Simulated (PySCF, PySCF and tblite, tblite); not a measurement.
# C3H8BClN2: a path driven as rotation about a bond, and NMR exchange, part 2 of 2

PySCF and tblite. Atoms count from 0. Earlier steps stand in the parts before.

### 8 Shieldings, saddle of leg 1: PBE0/pcSseg-1

The job: settings as JSON, then the geometry in Å.

```
{"job": {"kind": "nmr", "xc": "PBE0", "basis": "pcSseg-1", "pop": false}, "charge": 0, "multiplicity": 1}
C      2.112662     0.632614     0.470092
C      0.807369     0.752970     0.273068
N     -0.082798    -0.268727    -0.063004
C      0.494588    -1.592105    -0.207970
B     -1.441119     0.021350    -0.237902
N     -1.949300     1.374311    -0.075916
Cl    -2.542298    -1.298762    -0.663914
H      2.694785     1.498776     0.726053
H      2.652011    -0.293525     0.391345
H      0.312676     1.707965     0.364583
H      0.960640    -1.901400     0.729620
H     -0.283789    -2.304077    -0.468684
H      1.250179    -1.586047    -0.995998
H     -2.625058     1.484280     0.667545
H     -2.360547     1.772378    -0.908919
```

Standard output:

```text
coarse grid: 13056 points
cycle   1  E = -713.1800559295  dE =  8.872e-01  |g| = 4.876e-01  |ddm| = 3.358e+00
cycle   2  E = -713.1660030833  dE =  1.405e-02  |g| = 5.622e-01  |ddm| = 8.589e-01
cycle   3  E = -713.2358546774  dE = -6.985e-02  |g| = 7.805e-02  |ddm| = 4.645e-01
cycle   4  E = -713.2371013676  dE = -1.247e-03  |g| = 3.747e-02  |ddm| = 1.038e-01
cycle   5  E = -713.2374088971  dE = -3.075e-04  |g| = 1.238e-02  |ddm| = 3.500e-02
cycle   6  E = -713.2374420411  dE = -3.314e-05  |g| = 1.996e-03  |ddm| = 1.078e-02
cycle   7  E = -713.2374426405  dE = -5.994e-07  |g| = 7.007e-04  |ddm| = 1.759e-03
final grid: 121544 points
cycle   8  E = -713.2717130900  dE = -4.248e-05  |g| = 8.972e-03  |ddm| = 2.946e-02
cycle   9  E = -713.2717057668  dE =  7.323e-06  |g| = 1.061e-02  |ddm| = 1.542e-02
cycle  10  E = -713.2717311273  dE = -2.536e-05  |g| = 1.428e-03  |ddm| = 8.716e-03
cycle  11  E = -713.2717315100  dE = -3.827e-07  |g| = 4.359e-04  |ddm| = 1.248e-03
cycle  12  E = -713.2717315505  dE = -4.051e-08  |g| = 1.137e-04  |ddm| = 3.834e-04
cycle  13  E = -713.2717315534  dE = -2.937e-09  |g| = 2.958e-05  |ddm| = 1.197e-04
cycle  14  E = -713.2717315536  dE = -2.015e-10  |g| = 8.140e-06  |ddm| = 2.710e-05
converged SCF energy = -713.2717315536

GIAO shielding tensors (ppm)
atom      isotropic    diamagn.    paramagn.     s11        s22        s33       span
  0 C       91.671     255.432    -163.761      3.974     98.601    172.437    168.463
  1 C       39.668     251.421    -211.753    -73.167     53.230    138.940    212.107
  2 N      108.154     326.993    -218.839     -3.854    120.941    207.377    211.231
  3 C      151.745     246.334     -94.590    132.118    143.774    179.342     47.224
  4 B       66.436     194.742    -128.305     48.667     71.228     79.414     30.747
  5 N      233.568     313.317     -79.749    193.910    244.523    262.273     68.363
  6 Cl     813.105    1149.335    -336.229    630.866    902.708    905.741    274.875
  7 H       27.182      29.324      -2.142     25.034     25.886     30.626      5.592
  8 H       27.345      32.049      -4.704     24.917     24.935     32.184      7.267
  9 H       23.179      31.529      -8.350     17.824     21.526     30.188     12.364
 10 H       29.004      30.099      -1.095     25.304     26.443     35.265      9.962
 11 H       27.404      30.130      -2.726     20.724     29.562     31.926     11.202
 12 H       29.004      30.099      -1.095     25.304     26.443     35.265      9.962
 13 H       31.244      29.612       1.632     25.288     27.035     41.408     16.120
 14 H       31.244      29.612       1.632     25.288     27.035     41.408     16.120
```

Wall time 21 s (1 thread of INTEL XEON PLATINUM 8581C at 2.10GHz, shared host); peak memory 0.78 GiB.

In short: HOMO -6.65 eV, LUMO -0.10 eV; dipole 0.51 D.

The fields below are evaluated on a grid from the run's orbitals.

Frontier orbitals at PBE0/pcSseg-1, with the share of their density that lies nearest to each atom:

| orbital | energy (eV) | lies on |
| --- | --- | --- |
| HOMO | -6.65 | C0 33 %; N2 23 %; C1 15 % |
| LUMO | -0.10 | B4 40 %; C0, C1 about 12 % each; Cl6 8 % |

ELF in a plane through or near 11 of the atoms.

Ten even steps from '0' (0.00) to '9' (1.00):
```
0000000000000000000000000000
0000000000000000000000000000
0000000000000000000000000000
0000002673000000000000000000
0000049998300462000000000000
0000079999505998026620000000
0000037998427998068741000000
0000013613561895189664200000
0000499973752440187556300000
0000799994347875369874200000
0000399830016539292520000000
0000001001348757313521000000
0000000026633530288678751000
0000000013437980473629862000
0000000001269991485148741000
0000000000069980388875410000
0000000000038830156542100000
0000000000000000011100000000
0000000000000000000000000000
0000000000000000000000000000
```
The map spans 10.8 Å across and 9.9 Å up, centred on the molecule. Atoms in the plane (x, y in Å): C0 (-1.9, 1.2), C1 (-0.6, 1.0), N2 (0.0, -0.3), C3 (-0.8, -1.5), B4 (1.4, -0.3), N5 (2.2, 0.9), Cl6 (2.2, -1.9), H7 (-2.3, 2.2), H8 (-2.7, 0.4), H9 (0.1, 1.8), H11 (-0.2, -2.4).

On the surface of density 0.002 e/bohr³ the electrostatic potential runs from -0.92 V near N5 to 1.50 V near H14.

### 9 Single-point energy: PBE0/pcSseg-1

The job: settings as JSON, then the geometry in Å.

```
{"job": {"kind": "sp", "xc": "PBE0", "basis": "pcSseg-1", "pop": false}, "charge": 0, "multiplicity": 1}
C      2.164713     0.600399     0.472932
C      0.859998     0.741873     0.279872
N     -0.051643    -0.257104    -0.055650
C      0.506011    -1.589431    -0.205563
B     -1.419528     0.045235    -0.229911
N     -2.003527     1.365072    -0.086701
Cl    -2.510182    -1.249076    -0.649441
H      2.762059     1.455989     0.729516
H      2.685862    -0.334834     0.389463
H      0.404198     1.717038     0.381604
H      0.969431    -1.907965     0.730189
H     -0.287666    -2.284181    -0.465696
H      1.259061    -1.592511    -0.995981
H     -1.742980     2.066239    -0.761415
H     -2.010594     1.774762     0.833550
```

Standard output:

```text
coarse grid: 13056 points
cycle   1  E = -713.1711890997  dE =  9.133e-01  |g| = 4.994e-01  |ddm| = 3.366e+00
cycle   2  E = -713.1525886923  dE =  1.860e-02  |g| = 5.898e-01  |ddm| = 9.023e-01
cycle   3  E = -713.2290062922  dE = -7.642e-02  |g| = 9.106e-02  |ddm| = 5.126e-01
cycle   4  E = -713.2307326842  dE = -1.726e-03  |g| = 4.116e-02  |ddm| = 1.088e-01
cycle   5  E = -713.2311055148  dE = -3.728e-04  |g| = 1.117e-02  |ddm| = 3.560e-02
cycle   6  E = -713.2311318366  dE = -2.632e-05  |g| = 2.089e-03  |ddm| = 1.018e-02
cycle   7  E = -713.2311325122  dE = -6.756e-07  |g| = 6.723e-04  |ddm| = 1.839e-03
final grid: 121544 points
cycle   8  E = -713.2654167181  dE = -4.198e-05  |g| = 9.391e-03  |ddm| = 3.120e-02
cycle   9  E = -713.2654094111  dE =  7.307e-06  |g| = 1.100e-02  |ddm| = 1.570e-02
cycle  10  E = -713.2654364110  dE = -2.700e-05  |g| = 1.314e-03  |ddm| = 8.679e-03
cycle  11  E = -713.2654367220  dE = -3.110e-07  |g| = 4.458e-04  |ddm| = 1.174e-03
cycle  12  E = -713.2654367641  dE = -4.205e-08  |g| = 1.134e-04  |ddm| = 3.898e-04
cycle  13  E = -713.2654367670  dE = -2.891e-09  |g| = 3.125e-05  |ddm| = 1.232e-04
cycle  14  E = -713.2654367672  dE = -2.219e-10  |g| = 8.162e-06  |ddm| = 2.753e-05
converged SCF energy = -713.2654367672
```

Wall time 8.8 s (1 thread of INTEL XEON PLATINUM 8581C at 2.10GHz, shared host); peak memory 0.62 GiB.

In short: HOMO -6.75 eV, LUMO -0.26 eV; dipole 2.49 D.

### 10 Kinetics and line shapes

The job: settings as JSON, then the geometry in Å.

```
{"job": {"smiles": "C=CN(C)B(N)Cl", "charge": 0, "mult": 1, "motion": "rotation", "what": "aminoborane", "atoms": [4, 5], "drives": [{"terms": [["t", [2, 4, 5, 13], 0.25], ["t", [2, 4, 5, 14], 0.25], ["t", [6, 4, 5, 13], 0.25], ["t", [6, 4, 5, 14], 0.25]], "by": 180, "n": 12}], "flip": [4, 5], "study": "path", "level": {"kind": "nmr", "xc": "PBE0", "basis": "pcSseg-1"}, "fields": [300, 360, 600], "first": 2, "seed": 377, "kind": "path"}, "charge": 0, "multiplicity": 1}
C      2.115968     0.654577     0.359995
C      0.800556     0.761789     0.209847
N     -0.097577    -0.262834    -0.051894
C      0.485959    -1.586624    -0.171691
B     -1.491757    -0.028427    -0.192861
N     -2.111848     1.220058    -0.089184
Cl    -2.565031    -1.378114    -0.524324
H      2.703090     1.531795     0.561022
H      2.655175    -0.271392     0.293893
H      0.339725     1.734893     0.293171
H      0.990954    -1.860357     0.757527
H     -0.294649    -2.313613    -0.376473
H      1.211567    -1.604910    -0.988138
H     -3.104748     1.324195    -0.199184
H     -1.641797     2.086954     0.096383
```

Standard output:

```text
stationary points (kcal/mol above the start)
  n  kind          group   xTB      DFT    lowest mode
  0  minimum      Cs       0.00     0.00      44.9
  1  saddle       Cs      11.49    11.09    -391.5
  2  saddle       Cs      13.73    14.99    -457.5
  3  minimum      Cs       0.00     0.00      44.6

GFN2-xTB energies: T/K, barrier G, reaction G (kcal/mol), k forward, k back (1/s)
 150.00    10.93    -0.00   0.000735   0.000731
 200.00    10.97    -0.00       8.65       8.61
 250.00    11.01    -0.00    2.5e+03   2.49e+03
 298.15    11.07    -0.00   9.95e+04    9.9e+04
 350.00    11.13    -0.00   1.73e+06   1.72e+06
 400.00    11.21    -0.00   1.37e+07   1.36e+07
 500.00    11.38    -0.00   2.56e+08   2.55e+08

PBE0/pcSseg-1 + D3(BJ) energies: T/K, barrier G, reaction G (kcal/mol), k forward, k back (1/s)
 150.00    10.53    -0.00    0.00282    0.00281
 200.00    10.57    -0.00       23.6       23.5
 250.00    10.61    -0.00    5.5e+03   5.47e+03
 298.15    10.67    -0.00   1.89e+05   1.88e+05
 350.00    10.73    -0.00   2.91e+06    2.9e+06
 400.00    10.81    -0.00    2.1e+07   2.09e+07
 500.00    10.98    -0.00   3.42e+08   3.41e+08
```

Barriers by level (kcal/mol; entropies in cal/(mol K)). Zero-point and thermal terms come from xTB in every row. ΔG‡ leaves symmetry out; the rate counts equivalent paths (a factor of 2) and all 2 saddles; effective ΔG‡, where given, is the barrier that would give that rate by Eyring's equation alone:

| level | ΔE‡ | with zero-point | ΔH‡ | ΔS‡ | ΔG‡ (298 K) | ΔE of reaction | k at 298 K (1/s) | effective ΔG‡ |
| --- | --- | --- | --- | --- | --- | --- | --- | --- |
| GFN2-xTB | 11.49 | 10.84 | 10.51 | -1.9 | 11.07 | 0.00 | 1e+05 | 10.64 |
| PBE0/pcSseg-1 + D3(BJ) | 11.09 | 10.44 | 10.11 | -1.9 | 10.67 | 0.00 | 1.9e+05 | 10.25 |

Sites that the driver pairs across this motion, and where their lines would merge (no couplings; faster rotations or exchange between molecules can average them sooner):

| nucleus | sites: shielding (ppm) | proton frequency (MHz) | spread (Hz) | coalescence (K) | lines at 298 K |
| --- | --- | --- | --- | --- | --- |
| ¹H | H13: 28.76; H14: 28.89 | 300 | 39 | 210 | 1 |
| ¹H | H13: 28.76; H14: 28.89 | 360 | 46 | 211 | 1 |
| ¹H | H13: 28.76; H14: 28.89 | 600 | 77 | 216 | 1 |

### 11 Outcome

The summary covers parts 1 to 2.

| quantity | value |
| --- | --- |
| barrier (PBE0/pcSseg-1 + D3(BJ)) | ΔE‡ 11.1, ΔG‡(298 K) 10.7 kcal/mol |
| barrier (GFN2-xTB) | ΔE‡ 11.5 kcal/mol |
| rate at 298 K | 1.9e+05 s⁻¹ |
| end of the path | the start, renumbered or mirrored |
| coalescence of ¹H H13 | 216 K at 600 MHz |

In words: DFT puts the top 11.1 kcal/mol above the start (xTB: 11.5); the rate from the DFT barrier is 1.9e+05 s⁻¹ at 298 K. An error of 1.4 kcal/mol changes that rate tenfold. The ¹H lines of H13 and its partners, 77 Hz apart at 600 MHz, merge at 216 K, so by this path alone the exchange at 298 K is fast for them; other paths were not followed.

Hardware used for the timed runs behind this: one thread of Intel Xeon Platinum 8581C. The machines were shared with other jobs.
